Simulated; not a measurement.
# Rb3Sb: the cost of one run

Method: DFT PBEsol, scalar-relativistic, plane waves, PAW.

1 further run of the same task is left out (it didn't finish).

### Step 1. The starting structure

Symmetry: Fm-3m, No. 225, cubic system. Conventional cell: a = 8.863 Å, b = 8.863 Å, c = 8.863 Å, α = 90.00°, β = 90.00°, γ = 90.00°. Around Rb (site symmetry m-3m) lie 8 Rb at 3.84 Å. Rb (site symmetry -43m) is surrounded by 4 Sb at 3.84 Å and 4 Rb at 3.84 Å. Sb (site symmetry m-3m) has 8 Rb at 3.84 Å as nearest neighbours.

Coordinates:

```
CELL_PARAMETERS angstrom
0.00000 4.43159 4.43159
4.43159 0.00000 4.43159
4.43159 4.43159 0.00000
ATOMIC_POSITIONS crystal
Rb 0.00000 0.00000 0.00000
Rb 0.75000 0.75000 0.75000
Rb 0.25000 0.25000 0.25000
Sb 0.50000 0.50000 0.50000
```

The structure comes from the Materials Project (structure only).

### Step 2. A change within the space group

The change: strain xx, yy, zz, yz, xz, xy = -2.7, -2.7, -2.7, +0.0, +0.0, +0.0 %.

File input.yaml:

```yaml
crystal:
  lattice:
    - [0.0, 4.312022092, 4.312022092]
    - [4.312022092, 0.0, 4.312022092]
    - [4.312022092, 4.312022092, 0.0]
  atoms:
    - { symbol: Rb, position: [0.0, 0.0, 0.0] }
    - { symbol: Rb, position: [0.75, 0.75, 0.75] }
    - { symbol: Rb, position: [0.25, 0.25, 0.25] }
    - { symbol: Sb, position: [0.5, 0.5, 0.5] }
basis:
  ecutwfc: 420
kpoints:
  mp_grid: { grid: [8, 8, 8] }
hamiltonian:
  xc: pbesol
scf:
  occupations: { method: gaussian, width: 0.05 }
output:
  forces: true
  stress: true
  eigenvalues: true
```

Launch:

```sh
dft run input.yaml --threads 1 --pin off --max-ram 1331MiB --backend cpu --events-out ev --progress --plain --runs-dir out
```

**Question.** How long does this run take on 1 thread of an x86-64 CPU, shared host, and how much memory does it need?

About 12 s, with a peak of 0.47 GiB.
